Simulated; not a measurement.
# SnPtO4: a trial structure relaxed

Aim: relax SnPtO4 from this start, zircon type (I4_1/amd, No. 141), and see where it ends.

Program: an electronic-structure code. Level of theory: DFT PBE, scalar-relativistic, plane waves, PAW. These are calculated values, not measurements.

1 further run of the same task is left out (set aside as unsound or not needed).

### 1 The system as given

The structure is tetragonal, space group I4_1/amd (No. 141). Conventional cell: a = 7.096 Å, b = 7.096 Å, c = 6.426 Å, α = 90.00°, β = 90.00°, γ = 90.00°. Around Sn (site symmetry -4m2) lie 8 O at 2.29 to 2.44 Å. Pt (site symmetry -4m2) is surrounded by 4 O at 1.74 Å. O (site symmetry m) has 1 Pt at 1.74 Å and 2 Sn at 2.29 to 2.44 Å in its first shell of neighbours.

Structure file:

```cif
data_structure
_symmetry_space_group_name_H-M 'P 1'
_symmetry_Int_Tables_number 1
_cell_length_a 5.9582
_cell_length_b 5.9582
_cell_length_c 5.9582
_cell_angle_alpha 106.906
_cell_angle_beta 106.906
_cell_angle_gamma 114.734
_cell_volume 161.79
loop_
_atom_site_label
_atom_site_type_symbol
_atom_site_fract_x
_atom_site_fract_y
_atom_site_fract_z
_atom_site_occupancy
Sn1 Sn 0.75000 0.25000 0.50000 1
Sn2 Sn 0.00000 0.00000 0.00000 1
Pt1 Pt 0.25000 0.75000 0.50000 1
Pt2 Pt 0.50000 0.50000 0.00000 1
O1 O 0.13680 0.32110 0.81570 1
O2 O 0.07110 0.75540 0.68430 1
O3 O 0.50540 0.32110 0.18430 1
O4 O 0.07110 0.38680 0.31570 1
O5 O 0.61320 0.92890 0.68430 1
O6 O 0.67890 0.86320 0.18430 1
O7 O 0.24460 0.92890 0.31570 1
O8 O 0.67890 0.49460 0.81570 1
```

### 2 Probe: one point at the start

Contents of input.yaml:

```yaml
crystal:
  lattice:
    - [-3.5480289053, 3.5480289053, 3.2129891724]
    - [3.5480289053, -3.5480289053, 3.2129891724]
    - [3.5480289053, 3.5480289053, -3.2129891724]
  atoms:
    - { symbol: Sn, position: [0.75, 0.25, 0.5] }
    - { symbol: Sn, position: [0.0, 0.0, 0.0] }
    - { symbol: Pt, position: [0.25, 0.75, 0.5] }
    - { symbol: Pt, position: [0.5, 0.5, 0.0] }
    - { symbol: O, position: [0.1368, 0.3211, 0.8157] }
    - { symbol: O, position: [0.0711, 0.7554, 0.6843] }
    - { symbol: O, position: [0.5054, 0.3211, 0.1843] }
    - { symbol: O, position: [0.0711, 0.3868, 0.3157] }
    - { symbol: O, position: [0.6132, 0.9289, 0.6843] }
    - { symbol: O, position: [0.6789, 0.8632, 0.1843] }
    - { symbol: O, position: [0.2446, 0.9289, 0.3157] }
    - { symbol: O, position: [0.6789, 0.4946, 0.8157] }
basis:
  ecutwfc: 420
kpoints:
  mp_grid: { grid: [4, 4, 4] }
hamiltonian:
  xc: pbe
scf:
  occupations: { method: gaussian, width: 0.1 }
  lower_state_search: "off"
output:
  forces: true
  stress: true
  eigenvalues: true
```

Launch:

```sh
$ dft run input.yaml --threads 1 --pin off --max-ram 2560MiB --backend cpu --events-out ev --progress --plain --runs-dir out
```

The program printed, shortened:

```text
Warning: RAYON_NUM_THREADS=1 ignored (pool sized by the plan → 1); use --threads N
[...]
Pseudopotentials: kind: paw
Pseudopotential: Sn, paw, valence charge 14, recommended cutoff 420 eV (normal), Sn.paw
Pseudopotential: Pt, paw, valence charge 18, recommended cutoff 420 eV (normal), Pt.paw
Pseudopotential: O, paw, valence charge 6, recommended cutoff 420 eV (normal), O.paw
Functional definition: PBE
[...]
Crystal: 12 atoms, lattice volume = 161.787 Å³
Basis set: ecut = 420 eV, 3127 PW (Γ), exchange–correlation on 80×80×80 points (8 copies of the dense FFT grid, shifted against one another)
Bands: 68, of which v1, the nominal top of the filled ones, is band 56 counted from 1 (55 counted from 0)
Symmetry: 16 space group operations
[...]
Entropy (-TS):   -0.016779 eV (-1.398 meV/atom)
Fermi energy:    10.392154 eV
[...]
--- Forces (eV/Å), atoms counted from 1 ---
  atom   1  Sn     0.00000000     0.00000000     0.00000000
  atom   2  Sn     0.00000000    -0.00000000     0.00000000
  atom   3  Pt     0.00000000    -0.00000000     0.00000000
  atom   4  Pt    -0.00000000     0.00000000     0.00000000
  atom   5  O      0.00000000    -3.05386779    -5.15709748
  atom   6  O      3.05386779     0.00000000    -5.15709748
  atom   7  O      0.00000000     3.05386779    -5.15709748
  atom   8  O     -3.05386779     0.00000000    -5.15709748
[...]
--- Stress (GPa, compression-positive) ---
       20.938910       0.000000      -0.000000
        0.000000      20.938910       0.000000
        0.000000      -0.000000      52.579947
  P = ⅓ Tr σ = 31.4859 GPa (314.859 kbar)
--- Band table (eV; the first three rows and the last of 13) ---
[...]
```

Run time: 14 s. Hardware: 1 thread of Arm Neoverse N1, shared host; peak memory 0.46 GiB.

Read-out: pressure 31.5 GPa, largest force 5.99 eV/Å, gap on this mesh none (metal). Stress or forces are large, so a loose relaxation on a coarse mesh comes first.

[end of part 1 of 3]
